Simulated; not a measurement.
# A series on the CsCl structure: LuZn, LuCd, LuHg: table of relaxed lattice constants and trends in Python

The task is a table of relaxed lattice constants and trends, for a series on the CsCl structure: LuZn, LuCd, LuHg.

All numbers are computed with an electronic-structure code, driven from Python. Level of theory: DFT r2SCAN, plane waves, PAW.

## Step 1: The structure

LuZn Pm-3m: Symmetry: Pm-3m, No. 221, cubic system. The conventional cell has a = 3.490 Å, b = 3.490 Å, c = 3.490 Å, α = 90.00°, β = 90.00°, γ = 90.00°. Around Lu (site symmetry m-3m) lie 8 Zn at 3.02 Å. Zn (site symmetry m-3m) has 8 Lu at 3.02 Å as nearest neighbours.

LuCd Pm-3m: The structure is cubic, space group Pm-3m (No. 221). The conventional cell has a = 3.740 Å, b = 3.740 Å, c = 3.740 Å, α = 90.00°, β = 90.00°, γ = 90.00°. Lu (site symmetry m-3m) is surrounded by 8 Cd at 3.24 Å. Cd (site symmetry m-3m) is surrounded by 8 Lu at 3.24 Å.

LuHg Pm-3m: The structure is cubic, space group Pm-3m (No. 221). Conventional cell: a = 3.600 Å, b = 3.600 Å, c = 3.600 Å, α = 90.00°, β = 90.00°, γ = 90.00°. Around Lu (site symmetry m-3m) lie 8 Hg at 3.12 Å. Hg (site symmetry m-3m) has 8 Lu at 3.12 Å as nearest neighbours.

The script holds or builds the structure itself.

## Step 2: Script

The input, series.py:

```python
"""Element substitution on the CsCl prototype."""

import warnings

import dft as az
import numpy as np


def cscl(A, B, a):
    return (
        az.Lattice.cubic(a)
        .space_group(221)
        .atom(A, (0, 0, 0))
        .atom(B, (0.5, 0.5, 0.5))
    )


def ground_state(name, crystal, relax=True):
    calc = crystal.calculation()
    calc = calc.functional("r2scan").basis(550)
    calc = calc.kpoints(spacing=0.27)
    calc = calc.occupations("fermi_dirac", width=0.1)
    calc = calc.stress()
    calc = calc.band_table()
    if relax:
        calc = calc.relax(force_tolerance=0.02, cell=True)
    return calc.run(threads=1)

def bulk_modulus(name, outcome, step=0.02):
    # B = -V dP/dV from the pressures of two uniformly scaled cells, atoms held at their fractions
    pressure = []
    for factor in (1 - step, 1.0, 1 + step):
        cell = az.Crystal(lattice=az.Lattice.of(outcome.lattice.cell_ang * factor ** (1 / 3)))
        for site in outcome.report["lattice"]["sites"]:
            cell = cell.atom(site["symbol"], site["position_frac"])
        pressure.append(np.trace(ground_state(name, cell, relax=False).report["stress_gpa"]) / 3)
    slope, bend = (pressure[0] - pressure[2]) / (2 * step), abs(pressure[0] + pressure[2] - 2 * pressure[1])
    # a jump of mesh or basis between the cells shows as a kink: no modulus then
    return float(slope) if bend < 12 * step**2 * abs(slope) + 0.15 and abs(pressure[1]) < 1.5 else float("nan")


def volume_per_atom(outcome):
    return abs(np.linalg.det(outcome.lattice.cell_ang)) / len(outcome.lattice.sites)

# rough a for each member; the cell is relaxed
warnings.simplefilter("ignore", az.DeckWarning)

phases = {}
phases["LuZn"] = cscl("Lu", "Zn", 3.49)
phases["LuCd"] = cscl("Lu", "Cd", 3.74)
phases["LuHg"] = cscl("Lu", "Hg", 3.6)

done = {}
for name, crystal in phases.items():
    try:
        done[name] = ground_state(name, crystal)
    except az.NonConvergedError as error:
        print(name, "did not converge:", str(error)[:120])

rows = [(name, float(np.linalg.norm(o.lattice.cell_ang[0])), volume_per_atom(o), bulk_modulus(name, o)) for name, o in done.items()]
print("  compound       a (A)  V (A^3/atom)     B (GPa)")
for row in rows:
    print(f"{str(row[0]):>10}  {row[1]:10.3f}  {row[2]:12.3f}  {row[3]:10.0f}")
```

## Step 3: Launch

The run is started by

```sh
$ python series.py
```

What it wrote:

```text
  compound       a (A)  V (A^3/atom)     B (GPa)
      LuZn       3.458        20.677          75
      LuCd       3.642        24.153          68
      LuHg       3.617        23.660          81
```

It took 61 s on 1 thread of AMD EPYC 9R14 (Zen 4), shared host; peak memory 0.61 GiB.

Lines on the test bed's own set-up are left out of the output.

## Step 4: The engine's runs

The 12 runs, in the order started:

```
run   kind of run          system  energy (eV/atom)  final volume (Å³/atom)  pressure (GPa)  SCF cycles in all  CPU time (s)
  1    relaxation  LuZn (2 atoms)        -9035.0933                   20.68            0.00                 37            12
  2    relaxation  LuCd (2 atoms)       -11506.2907                   24.15           -0.01                 38            14
  3    relaxation  LuHg (2 atoms)       -14286.3028                   23.66           -0.02                 27           9.8
  4  single point  LuZn (2 atoms)        -9035.0913                   20.26            1.57                  9           2.1
  5  single point  LuZn (2 atoms)        -9035.0933                   20.68            0.00                  9           2.1
  6  single point  LuZn (2 atoms)        -9035.0914                   21.09           -1.43                  9           2.3
  7  single point  LuCd (2 atoms)       -11506.2886                   23.67            1.43                  8           2.6
  8  single point  LuCd (2 atoms)       -11506.2907                   24.15           -0.01                  8           2.6
  9  single point  LuCd (2 atoms)       -11506.2887                   24.64           -1.30                  8           2.6
 10  single point  LuHg (2 atoms)       -14286.3003                   23.19            1.69                  8           2.6
 11  single point  LuHg (2 atoms)       -14286.3028                   23.66           -0.02                  8           2.6
 12  single point  LuHg (2 atoms)       -14286.3004                   24.13           -1.56                  8           2.6
```

Energies are free energies F = E - TS of the smeared occupations. Totals carry meaning only in balanced differences at one level of theory.

## Step 5: Path of the relaxation of run 1

The steps of the relaxation:

```csv
step,E - E(step 1) (eV/cell),largest force component (eV/Å),pressure (GPa),volume (Å³)
1,0.0000,0.0000,-1.95,42.51
2,-0.0050,0.0000,1.22,40.71
3,-0.0073,0.0000,-0.05,41.38
4,-0.0073,0.0000,0.00,41.35
5,-0.0072,0.0000,0.00,41.35
```

Step 1 is the start. Step 5 repeats the geometry before it on a plane-wave basis chosen anew for that cell, so its energy need not be comparable with the rows above.

|  | before | after | change |
| --- | --- | --- | --- |
| a (Å) | 3.490 | 3.458 | -0.9 % |
| b (Å) | 3.490 | 3.458 | -0.9 % |
| c (Å) | 3.490 | 3.458 | -0.9 % |
| volume (Å³/atom) | 21.25 | 20.68 | -2.7 % |
| shortest distance (Å) | 3.022 | 2.995 | -0.9 % |
| space group (0.01 Å) | Pm-3m | Pm-3m | same |

The run keeps the 48 symmetry operations of the start, so it could not have lowered the symmetry.

## Step 6: How the relaxation of run 3 went

The steps of the relaxation:

| step | E - E(step 1) (eV/cell) | largest force component (eV/Å) | pressure (GPa) | volume (Å³) |
| --- | --- | --- | --- | --- |
| 1 | 0.0000 | 0.0000 | 1.16 | 46.66 |
| 2 | -0.0003 | 0.0000 | -0.96 | 47.89 |
| 3 | -0.0022 | 0.0000 | -0.03 | 47.32 |
| 4 | -0.0023 | 0.0000 | -0.02 | 47.32 |

Step 1 is the start. Step 4 repeats the geometry before it on a plane-wave basis chosen anew for that cell, so its energy need not be comparable with the rows above.

|  | before | after | change |
| --- | --- | --- | --- |
| a (Å) | 3.600 | 3.617 | +0.5 % |
| b (Å) | 3.600 | 3.617 | +0.5 % |
| c (Å) | 3.600 | 3.617 | +0.5 % |
| volume (Å³/atom) | 23.33 | 23.66 | +1.4 % |
| shortest distance (Å) | 3.118 | 3.132 | +0.5 % |
| space group (0.01 Å) | Pm-3m | Pm-3m | same |

Forces and stress were held to the start's 48 operations: a distortion of lower symmetry was not tested.

## Step 7: Outcome

| quantity | value |
| --- | --- |
| runs compared | 12 |
| LuZn (run 1): relaxed volume, space group | 20.68 Å³/atom, Pm-3m |
| LuCd (run 2): relaxed volume, space group | 24.15 Å³/atom, Pm-3m |
| LuHg (run 3): relaxed volume, space group | 23.66 Å³/atom, Pm-3m |

In words: From smallest to largest: LuZn (20.68 Å³), LuHg (23.66 Å³) and LuCd (24.15 Å³). The largest is 17 % above the smallest. In run 1, the volume shrank by 2.7 % over 3 moves, and the space group stayed Pm-3m. In run 3, over 2 moves the cell grew by 1.4 % in volume, and the space group stayed Pm-3m. For the metals among these cells the mesh is coarse, so their volumes and pressures are rough. The bulk modulus is taken at fixed shape and positions, an upper value where these are free. Pressure is positive in compression. Spin-orbit coupling, which matters for elements this heavy, is left out. The cells are built on a prototype by substitution; a member may or may not take this structure in nature. Whether this is the phase that is stable at ambient conditions was not tested.
